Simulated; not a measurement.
# Mn3RuN (element-swapped structure): how the settings move a single-point run

Question: which choices in the input matter for Mn3RuN (element-swapped structure)?

Program: an electronic-structure code. Level of theory: reference: DFT r2SCAN, plane waves, PAW, scalar-relativistic, no spin polarisation. These are calculated values, not measurements.

## 1. The structure to begin with

It takes space group Pm-3m (No. 221, cubic). The conventional cell has a = 3.788 Å, b = 3.788 Å, c = 3.788 Å, α = 90.00°, β = 90.00°, γ = 90.00°. Around Ru (site symmetry m-3m) lie 12 Mn at 2.68 Å. Mn (site symmetry 4/mmm) has 2 N at 1.89 Å as nearest neighbours. Around N (site symmetry m-3m) lie 6 Mn at 1.89 Å.

As a file:

```cif
data_structure
_symmetry_space_group_name_H-M 'P 1'
_symmetry_Int_Tables_number 1
_cell_length_a 3.7876
_cell_length_b 3.7876
_cell_length_c 3.7876
_cell_angle_alpha 90.000
_cell_angle_beta 90.000
_cell_angle_gamma 90.000
_cell_volume 54.34
loop_
_atom_site_label
_atom_site_type_symbol
_atom_site_fract_x
_atom_site_fract_y
_atom_site_fract_z
_atom_site_occupancy
Ru1 Ru 0.00000 0.00000 0.00000 1
Mn1 Mn 0.00000 0.50000 0.50000 1
Mn2 Mn 0.50000 0.00000 0.50000 1
Mn3 Mn 0.50000 0.50000 0.00000 1
N1 N 0.50000 0.50000 0.50000 1
```

## 2. The reference run

Input file input.yaml:

```yaml
crystal:
  lattice:
    - [3.787626, 0.0, 0.0]
    - [0.0, 3.787626, 0.0]
    - [0.0, 0.0, 3.787626]
  atoms:
    - { symbol: Ru, position: [0.0, 0.0, 0.0] }
    - { symbol: Mn, position: [0.0, 0.5, 0.5] }
    - { symbol: Mn, position: [0.5, 0.0, 0.5] }
    - { symbol: Mn, position: [0.5, 0.5, 0.0] }
    - { symbol: "N", position: [0.5, 0.5, 0.5] }
  symmetry: { tolerance: 0.0003 }
kpoints:
  mp_grid: { grid: [5, 5, 5], shift: [0, 0, 0] }
magnetization:
  spin_polarized: false
scf:
  occupations: { method: fermi_dirac }
hamiltonian:
  pseudopotentials: { kind: paw }
  xc: r2scan
basis:
  ecutwfc: 500
output:
  forces: true
  stress: true
  eigenvalues: true
  write_density: true
  write_potential: true
  elf: true
  volumetric_format: npy
```

Command:

```
dft run input.yaml --threads 1 --pin off --max-ram 2560MiB --backend cpu --events-out ev --progress --plain --runs-dir out
```

Log (excerpt; [...] marks lines left out):

```text
Warning: RAYON_NUM_THREADS=1 ignored (pool sized by the plan → 1); use --threads N
[...]
Pseudopotentials: kind: paw
Pseudopotential: Ru, paw, valence charge 16, recommended cutoff 500 eV (meta_gga), Ru.paw
Pseudopotential: Mn, paw, valence charge 15, recommended cutoff 500 eV (meta_gga), Mn.paw
Pseudopotential: N, paw, valence charge 5, recommended cutoff 500 eV (meta_gga), N.paw
Functional definition: r2SCAN
[...]
Crystal: 5 atoms, lattice volume = 54.338 Å³
Basis set: ecut = 500 eV, 1357 PW (Γ), exchange–correlation on 120×120×120 points (64 copies of the dense FFT grid, shifted against one another)
Bands: 40, of which v1, the nominal top of the filled ones, is band 33 counted from 1 (32 counted from 0)
Symmetry: 48 space group operations
Space group: Pm-3m (ITA 221), of the structure as read, at distance tolerance 1.1e-3 Å
k-points: 10 of 125
[...]
SCF iter   1: F=—  HF=-17986.275941 eV  |F-HF|=—  |Δ(HF+E_count)|=         —  Δρ=1.08e-2  dr2=3.67e-2  dr2_τ=2.39e-1  ethr=1.77e-3  ⟨swp⟩=5.3  Hψ=1306  notcnv=0
[...]
SCF iter   9: F=-17986.450225 eV  HF=-17986.450225 eV  |F-HF|=5.96e-8  |Δ(HF+E_count)|=   5.33e-9  Δρ=1.29e-5  dr2=8.32e-8  dr2_τ=1.08e-9  ethr=1.52e-10  ⟨swp⟩=7.2  Hψ=2832  notcnv=0
[...]
SCF converged after 9 iterations
Free energy (F): -17986.450225 eV
[...]
E sigma→0 (E₀):  -17986.335690 eV
Entropy (-TS):   -0.229069 eV (-45.814 meV/atom)
Fermi energy:    19.244687 eV
[...]
--- Forces (eV/Å), atoms counted from 1 ---
  atom   1  Ru    -0.00000000     0.00000000    -0.00000000
  atom   2  Mn     0.00000000     0.00000000     0.00000000
  atom   3  Mn     0.00000000    -0.00000000    -0.00000000
  atom   4  Mn     0.00000000    -0.00000000     0.00000000
  atom   5  N      0.00000000    -0.00000000    -0.00000000
[...]
--- Stress (GPa, compression-positive) ---
      -15.805080       0.000000      -0.000000
       -0.000000     -15.805080       0.000000
        0.000000       0.000000     -15.805080
  P = ⅓ Tr σ = -15.8051 GPa (-158.051 kbar)
--- Band table (eV; the first three rows and the last of 10) ---
[...]
```

It took 2.5 s on 1 thread of AMD EPYC 9R45 (Zen 5), shared host; peak memory 0.5 GiB.

## 3. Changed: n_extra_bands 32, xc_grid 1, ecutrho_ratio 6

Edit input.yaml of step 2 so:

```diff
@@ -18,2 +18,3 @@
   occupations: { method: fermi_dirac }
+  n_extra_bands: 32
 hamiltonian:
@@ -23,2 +24,4 @@
   ecutwfc: 500
+  xc_grid: 1
+  ecutrho_ratio: 6
 output:
@@ -27,5 +30 @@
   eigenvalues: true
-  write_density: true
-  write_potential: true
-  elf: true
-  volumetric_format: npy
```

Command:

```
dft run input.yaml --threads 1 --pin off --max-ram 2560MiB --backend cpu --events-out ev --progress --plain --runs-dir out
```

Log (excerpt; [...] marks lines left out):

```text
Warning: RAYON_NUM_THREADS=1 ignored (pool sized by the plan → 1); use --threads N
scf.n_extra_bands = 32 over 33 filled bands (N_el = 66.0): the run solves 65 bands
[...]
[... 5 set-up lines as earlier in the session ...]
[...]
Crystal: 5 atoms, lattice volume = 54.338 Å³
Basis set: ecut = 500 eV, 1357 PW (Γ)
Bands: 65, of which v1, the nominal top of the filled ones, is band 33 counted from 1 (32 counted from 0)
[... 2 set-up lines as earlier in the session ...]
k-points: 10 of 125
[...]
SCF iter   1: F=—  HF=-17986.275961 eV  |F-HF|=—  |Δ(HF+E_count)|=         —  Δρ=1.07e-2  dr2=3.59e-2  dr2_τ=2.39e-1  ethr=1.77e-3  ⟨swp⟩=5.0  Hψ=2434  notcnv=0  defer=118
[...]
SCF iter   9: F=-17986.450655 eV  HF=-17986.450655 eV  |F-HF|=8.00e-8  |Δ(HF+E_count)|=   2.77e-8  Δρ=1.32e-5  dr2=9.90e-8  dr2_τ=3.10e-9  ethr=1.52e-10  ⟨swp⟩=11.2  Hψ=3785  notcnv=0
[...]
SCF converged after 9 iterations
Free energy (F): -17986.450655 eV
[...]
E sigma→0 (E₀):  -17986.336109 eV
Entropy (-TS):   -0.229093 eV (-45.819 meV/atom)
Fermi energy:    19.244994 eV
[...]
--- Forces (eV/Å), atoms counted from 1 ---
  atom   1  Ru    -0.00000000     0.00000000     0.00000000
  atom   2  Mn     0.00000000     0.00000000     0.00000000
  atom   3  Mn     0.00000000    -0.00000000    -0.00000000
  atom   4  Mn     0.00000000     0.00000000     0.00000000
  atom   5  N     -0.00000000    -0.00000000     0.00000000
[...]
--- Stress (GPa, compression-positive) ---
      -15.788039       0.000000       0.000000
        0.000000     -15.788039       0.000000
       -0.000000       0.000000     -15.788039
  P = ⅓ Tr σ = -15.7880 GPa (-157.880 kbar)
--- Band table (eV; the first three rows and the last of 10) ---
[...]
```

Run time: 2.1 s. Hardware: 1 thread of AMD EPYC 9R45 (Zen 5), shared host; peak memory 0.44 GiB.

Changing the band count and numerical grids hardly moves the energy: -0.1 meV/atom.

## 4. Variant: preconditioner resta, accuracy high

Edit input.yaml of step 2 so:

```diff
@@ -18,2 +18,3 @@
   occupations: { method: fermi_dirac }
+  mixing: { preconditioner: resta }
 hamiltonian:
@@ -31 +32,2 @@
   volumetric_format: npy
+accuracy: high
```

Command:

```
dft run input.yaml --threads 1 --pin off --max-ram 2560MiB --backend cpu --events-out ev --progress --plain --runs-dir out
```

Log (excerpt; [...] marks lines left out):

```text
Warning: RAYON_NUM_THREADS=1 ignored (pool sized by the plan → 1); use --threads N
[...]
[... 5 set-up lines as earlier in the session ...]
[...]
Crystal: 5 atoms, lattice volume = 54.338 Å³
Basis set: ecut = 500 eV, 1357 PW (Γ), exchange–correlation on 160×160×160 points (125 copies of the dense FFT grid, shifted against one another)
Bands: 40, of which v1, the nominal top of the filled ones, is band 33 counted from 1 (32 counted from 0)
[... 2 set-up lines as earlier in the session ...]
k-points: 10 of 125
[...]
SCF iter   1: F=—  HF=-17986.275926 eV  |F-HF|=—  |Δ(HF+E_count)|=         —  Δρ=1.08e-2  dr2=3.67e-2  dr2_τ=2.39e-1  ethr=1.77e-3  ⟨swp⟩=5.3  Hψ=1306  notcnv=0
[...]
SCF iter  12: F=-17986.450219 eV  HF=-17986.450219 eV  |F-HF|=1.46e-11  |Δ(HF+E_count)|=  1.89e-10  Δρ=2.42e-7  dr2=2.09e-11  dr2_τ=1.15e-12  ethr=1.00e-12  ⟨swp⟩=5.0  Hψ=2196  notcnv=0
[...]
SCF converged after 12 iterations
Free energy (F): -17986.450219 eV
[...]
E sigma→0 (E₀):  -17986.335686 eV
Entropy (-TS):   -0.229066 eV (-45.813 meV/atom)
Fermi energy:    19.244695 eV
[...]
--- Forces (eV/Å), atoms counted from 1 ---
  atom   1  Ru    -0.00000000     0.00000000     0.00000000
  atom   2  Mn     0.00000000     0.00000000     0.00000000
  atom   3  Mn     0.00000000    -0.00000000     0.00000000
  atom   4  Mn     0.00000000    -0.00000000     0.00000000
  atom   5  N      0.00000000    -0.00000000    -0.00000000
[...]
--- Stress (GPa, compression-positive) ---
      -15.805761       0.000000       0.000000
        0.000000     -15.805761       0.000000
        0.000000       0.000000     -15.805761
  P = ⅓ Tr σ = -15.8058 GPa (-158.058 kbar)
--- Band table (eV; the first three rows and the last of 10) ---
[...]
```

Run time: 3.2 s. Hardware: 1 thread of AMD EPYC 9R45 (Zen 5), shared host; peak memory 0.65 GiB.

Changing the mixing and accuracy level leaves the energy as it was (0.0 meV/atom).

## 5. Changed: ecutwfc 400 eV

Edit input.yaml of step 2 so:

```diff
@@ -22,3 +22,3 @@
 basis:
-  ecutwfc: 500
+  ecutwfc: "400 eV"
 output:
@@ -27,5 +27 @@
   eigenvalues: true
-  write_density: true
-  write_potential: true
-  elf: true
-  volumetric_format: npy
```

Command:

```
dft run input.yaml --threads 1 --pin off --max-ram 2560MiB --backend cpu --events-out ev --progress --plain --runs-dir out
```

Log (excerpt; [...] marks lines left out):

```text
Warning: basis.ecutwfc = 400 eV is below the records' recommended 500 eV, and the density's cutoff is lower with it unless basis.ecutrho_ratio is high enough to keep the records' density cutoff: compare with a run at a higher cutoff
Warning: RAYON_NUM_THREADS=1 ignored (pool sized by the plan → 1); use --threads N
[...]
[... 5 set-up lines as earlier in the session ...]
[...]
Crystal: 5 atoms, lattice volume = 54.338 Å³
Basis set: ecut = 400 eV, 1021 PW (Γ), exchange–correlation on 100×100×100 points (64 copies of the dense FFT grid, shifted against one another)
Bands: 40, of which v1, the nominal top of the filled ones, is band 33 counted from 1 (32 counted from 0)
[... 2 set-up lines as earlier in the session ...]
k-points: 10 of 125
[...]
SCF iter   1: F=—  HF=-17986.252584 eV  |F-HF|=—  |Δ(HF+E_count)|=         —  Δρ=1.08e-2  dr2=3.69e-2  dr2_τ=2.39e-1  ethr=1.77e-3  ⟨swp⟩=4.9  Hψ=1279  notcnv=0
[...]
SCF iter  10: F=-17986.428618 eV  HF=-17986.428618 eV  |F-HF|=1.36e-9  |Δ(HF+E_count)|=   3.29e-9  Δρ=2.29e-6  dr2=2.01e-9  dr2_τ=5.13e-11  ethr=1.52e-10  ⟨swp⟩=4.1  Hψ=1339  notcnv=0
[...]
SCF converged after 10 iterations
Free energy (F): -17986.428618 eV
[...]
E sigma→0 (E₀):  -17986.314106 eV
Entropy (-TS):   -0.229024 eV (-45.805 meV/atom)
Fermi energy:    19.245651 eV
[...]
--- Forces (eV/Å), atoms counted from 1 ---
  atom   1  Ru    -0.00000000    -0.00000000     0.00000000
  atom   2  Mn     0.00000000     0.00000000     0.00000000
  atom   3  Mn    -0.00000000    -0.00000000    -0.00000000
  atom   4  Mn     0.00000000     0.00000000     0.00000000
  atom   5  N      0.00000000     0.00000000     0.00000000
[...]
--- Stress (GPa, compression-positive) ---
      -15.834317       0.000000       0.000000
        0.000000     -15.834317       0.000000
        0.000000       0.000000     -15.834317
  P = ⅓ Tr σ = -15.8343 GPa (-158.343 kbar)
--- Band table (eV; the first three rows and the last of 10) ---
[...]
```

Run time: 1.8 s. Hardware: 1 thread of AMD EPYC 9R45 (Zen 5), shared host; peak memory 0.45 GiB.

Changing the cutoff moves the energy by +4.3 meV/atom. The lower cutoff gives the higher energy: the smaller basis describes the state less well. The log warns that the cutoff is under what these potentials recommend, so the shift is basis error.

## 6. A further run, with the input changed

Edit input.yaml of step 2 so:

```diff
@@ -18,5 +18,6 @@
   occupations: { method: fermi_dirac }
+  max_iter: 80
 hamiltonian:
   pseudopotentials: { kind: paw }
-  xc: r2scan
+  xc: gga
 basis:
@@ -27,5 +28 @@
   eigenvalues: true
-  write_density: true
-  write_potential: true
-  elf: true
-  volumetric_format: npy
```

Command:

```
dft run input.yaml --threads 1 --pin off --max-ram 2560MiB --backend cpu --events-out ev --progress --plain --runs-dir out
```

Log:

```text
Error: YAML parse error: error: line 22 column 7: hamiltonian.xc: unknown variant `gga`, expected one of `lda`, `lda-pw`, `pw92`, `pbe`, `pbesol`, `rpbe`, `revpbe`, `blyp`, `pbe0`, `revpbe0`, `b3lyp`, `b3lyp5`, `hse06`, `wpbeh`, `hiss`, `lc_wpbe`, `cam_b3lyp`, `hf`, `r2scan`, `r2scanh`, `r2scan0`, `r2scan50`
  --> <input>:22:7
   |
20 | hamiltonian:
21 |   pseudopotentials: { kind: paw }
22 |   xc: gga
   |       ^ hamiltonian.xc: unknown variant `gga`, expected one of `lda`, `lda-pw`, `pw92`, `pbe`, `pbesol`, `rpbe`, `revpbe`, `blyp`, `pbe0`, `revpbe0`, `b3lyp`, `b3lyp5`, `hse06`, `wpbeh`, `hiss`, `lc_wpbe`, `cam_b3lyp`, `hf`, `r2scan`, `r2scanh`, `r2scan0`, `r2scan50`
23 | basis:
24 |   ecutwfc: 500
   |
```

It took 0.01 s on 1 thread of AMD EPYC 9R45 (Zen 5), shared host; peak memory 0.11 GiB.

## 7. Diagnosis

The program refused the input before any cycle. The line that matters: «line 22 column 7: hamiltonian.xc: unknown variant `gga`, expected one of `lda`, `lda-pw`, `pw92`, `pbe`, `pbesol`, `rpbe`, `revpbe`, `blyp`, ...»

Look at the input: hamiltonian.xc is gga. The method's name matches nothing in the program's list.

The cure: set hamiltonian.xc to r2scan. Any name on the list would pass the check; a listed functional of a like name need not be the same functional.

## 8. All runs together

```tsv
run	ending	energy change	pressure (GPa)	gap (eV)	force (eV/Å)	cycles	time
reference	converged	0	-15.8	0.00	0.00	9	2.5 s
1: n_extra_bands 32, xc_grid 1, ecutrho_ratio 6	converged	-0.1 meV/atom	-15.8	0.00	0.00	9	2.1 s
2: preconditioner resta, accuracy high	converged	0.0 meV/atom	-15.8	0.00	0.00	12	3.2 s
3: ecutwfc 400 eV	converged	+4.3 meV/atom	-15.8	0.00	0.00	10	1.8 s
4: xc gga	refused	-	-	-	-	-	0.01 s
```

Times don't compare one to one where runs were asked for different outputs or read a saved state (see the inputs); cycles may leave out searches for a lower state.

Residual by cycle in the longest SCF loop of each run; runs are numbered as in the table. The quantity is the density residual dr2, in eV.

```tsv
cycle	reference	run 1	run 2	run 3
1	0.0367	0.0359	0.0367	0.0369
2	0.132	0.129	0.779	0.12
3	0.017	0.0169	0.481	0.0163
4	0.00124	0.00123	0.121	0.00117
5	2.5e-4	2.0e-4	0.0036	2.7e-4
6	1.0e-4	1.0e-4	7.7e-4	8.7e-5
7	1.2e-5	2.5e-6	4.3e-5	1.1e-5
8	1.4e-6	1.0e-6	1.8e-6	1.3e-6
9	8.3e-8	9.9e-8	1.2e-7	1.1e-7
10	-	-	7.2e-9	2.0e-9
11	-	-	1.1e-9	-
12	-	-	2.1e-11	-
```

**Reading.** Of the converged runs whose energies compare with the reference's, «ecutwfc 400 eV» moves the energy most (+4.3 meV/atom) and «preconditioner resta, accuracy high» least (0.0 meV/atom). Run 3 ran under the cutoff that the potentials recommend, as the log warns, so basis error is mixed into its values. The structure is not at rest: the sound run finds -16 GPa, so these are no properties of the relaxed crystal. The reference has no spin polarisation; with Mn and Ru present, a magnetic state may lie lower. 1 of the 4 altered inputs did not end normally.

Caveats on the reference run: its mesh is coarse for a cell with so small a gap or none; the structure is made up and not relaxed.
